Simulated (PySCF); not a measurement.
# CuF₅ (-2): ligand-field states, part 2 of 2

PySCF 2.14.0. Atoms count from 0.

### 5 Ligand-field states: state-averaged CASSCF (apical angle at 105°) in water

Job settings and geometry (Å):

```
{"job": {"kind": "lf", "basis": {"metal": "x2c-TZVPall", "ligand": "x2c-SVPall"}, "nevpt": true, "solvent": "water", "reuse": true}, "charge": -2, "metal": "Cu", "open_shell": "d8"}
Cu     0.000000     0.000000     0.000000
F      0.000000     0.000000     1.780000
F      1.719348     0.000000    -0.460698
F     -1.719348     0.000000    -0.460698
F      0.000000     1.719348    -0.460698
F     -0.000000    -1.719348    -0.460698
```

With the program's defaults for keys left out, this is: state-averaged CASSCF of the metal d shell, SC-NEVPT2 on the averaged canonical orbitals, state-interaction spin-orbit coupling.

Log:

```text
basis functions 118, electrons 76, active (8e, 5o)
start from the orbitals of the previous structure
stage 1: DIIS on the effective Fock matrix, level shift 0.30
cycle   1  E = -2148.4559502598  dE = -2.148e+03  max|g| = 3.548e+00
cycle   2  E = -2150.0854610001  dE = -1.630e+00  max|g| = 6.597e-01
cycle   3  E = -2150.3331753745  dE = -2.477e-01  max|g| = 7.139e-01
cycle   4  E = -2150.5337459884  dE = -2.006e-01  max|g| = 2.107e-01
cycle   5  E = -2150.5634182133  dE = -2.967e-02  max|g| = 2.003e-01
cycle   6  E = -2150.3865618128  dE =  1.769e-01  max|g| = 2.192e-01
cycle   7  E = -2150.3211076701  dE =  6.545e-02  max|g| = 2.494e-01
cycle   8  E = -2150.2893366695  dE =  3.177e-02  max|g| = 2.691e-01
cycle   9  E = -2150.2740744864  dE =  1.526e-02  max|g| = 2.448e-01
cycle  10  E = -2150.2576965328  dE =  1.638e-02  max|g| = 2.440e-01
cycle  11  E = -2150.2351154346  dE =  2.258e-02  max|g| = 2.652e-01
cycle  12  E = -2150.2658086982  dE = -3.069e-02  max|g| = 1.941e-01
cycle  13  E = -2150.3023461102  dE = -3.654e-02  max|g| = 1.339e-01
cycle  14  E = -2150.3505821422  dE = -4.824e-02  max|g| = 1.028e-01
cycle  15  E = -2150.3576308485  dE = -7.049e-03  max|g| = 1.004e-01
stage 2: quasi-Newton rotations from the point of smallest gradient
cycle  17  E = -2150.4709106015  dE = -1.133e-01  max|g| = 1.827e-01
cycle  18  E = -2150.5541501458  dE = -8.324e-02  max|g| = 1.121e-01
cycle  20  E = -2150.5915897608  dE = -3.744e-02  max|g| = 3.005e-02
cycle  21  E = -2150.5943042789  dE = -2.715e-03  max|g| = 1.972e-02
cycle  22  E = -2150.5962947994  dE = -1.991e-03  max|g| = 6.677e-03
cycle  23  E = -2150.5963194953  dE = -2.470e-05  max|g| = 4.902e-03
cycle  24  E = -2150.5963432070  dE = -2.371e-05  max|g| = 5.896e-04
cycle  25  E = -2150.5963442641  dE = -1.057e-06  max|g| = 2.121e-04
cycle  26  E = -2150.5963443979  dE = -1.338e-07  max|g| = 3.582e-05
cycle  27  E = -2150.5963444002  dE = -2.382e-09  max|g| = 1.207e-05
cycle  28  E = -2150.5963444005  dE = -2.774e-10  max|g| = 3.891e-06
converged average energy = -2150.5963444005

 mult deg   label        CASSCF/cm-1   NEVPT2/cm-1
   3   1   3B1                 0.0           0.0
   3   2   3E               5538.3        8536.9
   1   1   1A1             14254.4        8693.9
   1   1   1B1             18468.0       16353.6
   3   1   3A2             12767.0       18693.4
   3   1   3B2             13237.6       21047.4
   1   2   1E              23525.1       24393.6
   3   2   3E              16301.8       25120.7
   1   1   1A2             29488.6       30974.9
   3   1   3A2             28448.2       32584.8
   1   1   1A1             33892.3       36372.4
   1   1   1B2             31105.4       36889.5
   3   2   3E              32607.3       37324.7
   1   2   1E              36812.9       41001.5
   1   1   1B1             40219.0       46542.4
   1   1   1B2             41602.4       48006.2
   1   2   1E              41560.7       48782.3
   1   1   1A1             41296.2       48791.1
   1   1   1A1             76090.8       73820.2

spin-orbit levels / cm-1
      0.00  x1  3B1 0.98
     28.99  x2  3B1 0.99
   7598.62  x1  3E 0.71 1A1 0.29
   8123.02  x1  3E 1.00
   8699.16  x2  3E 0.99
   9079.09  x1  3E 0.99
   9193.15  x1  1A1 0.70 3E 0.28
   9282.52  x1  3E 0.98
  16404.67  x1  1B1 0.96
  18800.62  x2  3A2 0.98
  18817.33  x1  3A2 0.95
  20994.78  x1  3B2 0.91 3E 0.07
  21045.85  x2  3B2 0.96 3E 0.03
  24174.05  x2  1E 0.81 3E 0.18
  25009.80  x1  3E 0.99
  25107.88  x1  3E 0.96
  25563.47  x1  3E 1.00
  25783.38  x2  3E 0.77 1E 0.17 3B2 0.04
  25904.18  x1  3E 0.92 3B2 0.06
  31190.28  x1  1A2 0.99
  32699.11  x1  3A2 0.98
  32797.86  x2  3A2 0.98
  35732.41  x1  1B2 0.51 3E 0.49
  36471.02  x1  1A1 0.88 3E 0.11
  37156.41  x1  3E 1.00
  37534.12  x2  3E 0.99
  37843.65  x1  3E 1.00
  37979.20  x1  3E 0.88 1A1 0.11
  38491.13  x1  3E 0.51 1B2 0.49
  41238.98  x2  1E 0.99
```

It took 5 s on 1 thread of Arm Neoverse V2, shared host; peak memory 0.32 GiB.

In short:

| quantity | value |
| --- | --- |
| spin-orbit constant ζ | 830 cm⁻¹ |

Powder susceptibility:

| T (K) | χT (cm³ K/mol) | μ(eff) |
| --- | --- | --- |
| 2 | 0.126 | 1.00 |
| 20 | 0.998 | 2.83 |
| 100 | 1.259 | 3.17 |
| 300 | 1.292 | 3.21 |

### 6 Ligand-field states: state-averaged CASSCF (apical angle at 110°) in water

Job settings and geometry (Å):

```
{"job": {"kind": "lf", "basis": {"metal": "x2c-TZVPall", "ligand": "x2c-SVPall"}, "nevpt": true, "solvent": "water", "reuse": true}, "charge": -2, "metal": "Cu", "open_shell": "d8"}
Cu     0.000000     0.000000     0.000000
F      0.000000     0.000000     1.780000
F      1.672653     0.000000    -0.608796
F     -1.672653     0.000000    -0.608796
F      0.000000     1.672653    -0.608796
F     -0.000000    -1.672653    -0.608796
```

Level: state-averaged CASSCF of the metal d shell, SC-NEVPT2 on the averaged canonical orbitals, state-interaction spin-orbit coupling.

Log:

```text
basis functions 118, electrons 76, active (8e, 5o)
start from the orbitals of the previous structure
stage 1: DIIS on the effective Fock matrix, level shift 0.30
cycle   1  E = -2149.9471904599  dE = -2.150e+03  max|g| = 2.308e+00
cycle   2  E = -2150.4486079622  dE = -5.014e-01  max|g| = 3.204e-01
cycle   3  E = -2150.5494428276  dE = -1.008e-01  max|g| = 2.085e-01
cycle   4  E = -2150.5101418285  dE =  3.930e-02  max|g| = 1.106e-01
cycle   5  E = -2150.5703459532  dE = -6.020e-02  max|g| = 5.891e-02
cycle   6  E = -2150.5591373940  dE =  1.121e-02  max|g| = 8.243e-02
cycle   7  E = -2150.5307437233  dE =  2.839e-02  max|g| = 8.299e-02
cycle   8  E = -2150.5199787657  dE =  1.076e-02  max|g| = 8.832e-02
cycle   9  E = -2150.4996578320  dE =  2.032e-02  max|g| = 1.049e-01
cycle  10  E = -2150.4567760628  dE =  4.288e-02  max|g| = 1.453e-01
cycle  11  E = -2150.3859494086  dE =  7.083e-02  max|g| = 1.746e-01
cycle  12  E = -2150.2332253833  dE =  1.527e-01  max|g| = 4.126e-01
cycle  13  E = -2150.0544235654  dE =  1.788e-01  max|g| = 6.078e-01
cycle  14  E = -2149.8911232753  dE =  1.633e-01  max|g| = 7.834e-01
cycle  15  E = -2149.7855215354  dE =  1.056e-01  max|g| = 9.043e-01
stage 2: quasi-Newton rotations from the point of smallest gradient
cycle  17  E = -2150.5820299924  dE = -1.168e-02  max|g| = 2.860e-02
cycle  18  E = -2150.5827097557  dE = -6.798e-04  max|g| = 2.387e-02
cycle  19  E = -2150.5832553033  dE = -5.455e-04  max|g| = 1.995e-03
cycle  20  E = -2150.5832635753  dE = -8.272e-06  max|g| = 7.883e-04
cycle  21  E = -2150.5832645825  dE = -1.007e-06  max|g| = 2.038e-04
cycle  22  E = -2150.5832646841  dE = -1.016e-07  max|g| = 6.192e-05
cycle  23  E = -2150.5832646920  dE = -7.843e-09  max|g| = 1.035e-05
cycle  24  E = -2150.5832646922  dE = -2.387e-10  max|g| = 5.570e-06
converged average energy = -2150.5832646922

 mult deg   label        CASSCF/cm-1   NEVPT2/cm-1
   3   1   3B1                 0.0           0.0
   3   2   3E               4237.4        6436.0
   1   1   1A1             14654.4        9074.5
   1   1   1B1             18227.8       16211.4
   3   1   3A2             11130.0       16961.5
   3   1   3B2             12539.7       20466.9
   1   2   1E              22201.3       22248.0
   3   2   3E              14347.2       22484.8
   3   1   3A2             26861.3       29590.1
   1   1   1A2             29616.2       31000.0
   3   2   3E              30574.7       34625.7
   1   1   1B2             29621.6       35121.7
   1   1   1A1             33100.2       35528.8
   1   2   1E              34741.8       38191.8
   1   1   1B1             36852.2       41670.9
   1   1   1B2             38855.6       44234.7
   1   2   1E              39533.2       46076.0
   1   1   1A1             39538.4       46432.6
   1   1   1A1             74045.5       70978.5

spin-orbit levels / cm-1
      0.00  x1  3B1 0.97
     44.79  x2  3B1 0.98
   5854.39  x1  3E 0.95 1A1 0.05
   6073.84  x1  3E 1.00
   6661.55  x2  3E 0.98
   7029.50  x1  3E 0.99
   7250.28  x1  3E 0.97
   9285.80  x1  1A1 0.94 3E 0.04
  16249.76  x1  1B1 0.96
  17087.56  x2  3A2 0.98
  17095.60  x1  3A2 0.94 3E 0.04
  20229.65  x1  3B2 0.82 3E 0.17
  20384.42  x2  3B2 0.89 3E 0.09
  21961.60  x2  1E 0.72 3E 0.25
  22415.44  x1  3E 0.99
  22576.79  x1  3E 0.95 3A2 0.04
  22984.61  x1  3E 1.00
  23434.58  x2  3E 0.63 1E 0.25 3B2 0.09
  23572.15  x1  3E 0.82 3B2 0.16
  29744.52  x1  3A2 0.98
  29853.22  x2  3A2 0.98
  31240.75  x1  1A2 0.99
  33454.03  x1  3E 0.65 1B2 0.35
  34501.41  x1  3E 0.99
  34880.31  x2  3E 0.99
  34946.34  x1  3E 0.79 1A1 0.19
  35189.16  x1  3E 1.00
  36017.90  x1  1A1 0.80 3E 0.19
  36390.36  x1  1B2 0.65 3E 0.35
  38465.15  x2  1E 0.99
```

Wall time 4.6 s (1 thread of Arm Neoverse V2, shared host); peak memory 0.33 GiB.

From this job:

| quantity | value |
| --- | --- |
| spin-orbit constant ζ | 828 cm⁻¹ |

Powder susceptibility:

| T (K) | χT (cm³ K/mol) | μ(eff) |
| --- | --- | --- |
| 2 | 0.088 | 0.84 |
| 20 | 0.821 | 2.56 |
| 100 | 1.315 | 3.24 |
| 300 | 1.366 | 3.31 |

### 7 Ligand field across the series

From the NEVPT2 states (cm⁻¹; the spread is that of the fitted one-electron ligand-field levels):

| step | setting | ground state | next state | orbital spread | Racah B | ζ | μ(eff), 300 K |
| --- | --- | --- | --- | --- | --- | --- | --- |
| 2 | as given | 3B1 | 1A1 at 8496 | 19402 | 1292 | 832 | 3.16 |
| 3 | apical angle at 90 | 3B1 | 1A1 at 8960 | 21053 | 1332 | 835 | 3.10 |
| 4 | apical angle at 95 | 3B1 | 1A1 at 8570 | 20108 | 1317 | 834 | 3.13 |
| 5 | apical angle at 105 | 3B1 | 3E at 8537 | 18912 | 1258 | 830 | 3.21 |
| 6 | apical angle at 110 | 3B1 | 3E at 6436 | 18299 | 1219 | 828 | 3.31 |

### 8 Summary of results

The summary covers parts 1 to 2.

| quantity | value |
| --- | --- |
| spin-orbit constant ζ (step 2, state-averaged CASSCF in water) | 832 cm⁻¹ |
| ground multiplicity, μ(eff) at 300 K (step 2, 5 donors at 1.78 Å) | 3, 3.16 μB |
| ground multiplicity, μ(eff) at 300 K (step 3, 5 donors at 1.78 Å) | 3, 3.10 μB |
| ground multiplicity, μ(eff) at 300 K (step 4, 5 donors at 1.78 Å) | 3, 3.13 μB |
| ground multiplicity, μ(eff) at 300 K (step 5, 5 donors at 1.78 Å) | 3, 3.21 μB |
| ground multiplicity, μ(eff) at 300 K (step 6, 5 donors at 1.78 Å) | 3, 3.31 μB |

**Reading.** In step 2, χT goes from 0.18 at 2 K to 1.25 cm³ K/mol at 300 K, as higher levels fill or mix in. The spread of the ligand-field levels runs from 18299 cm⁻¹ (apical angle at 110) to 21053 cm⁻¹ (apical angle at 90); μ(eff) at 300 K: 3.10 to 3.31 μB.
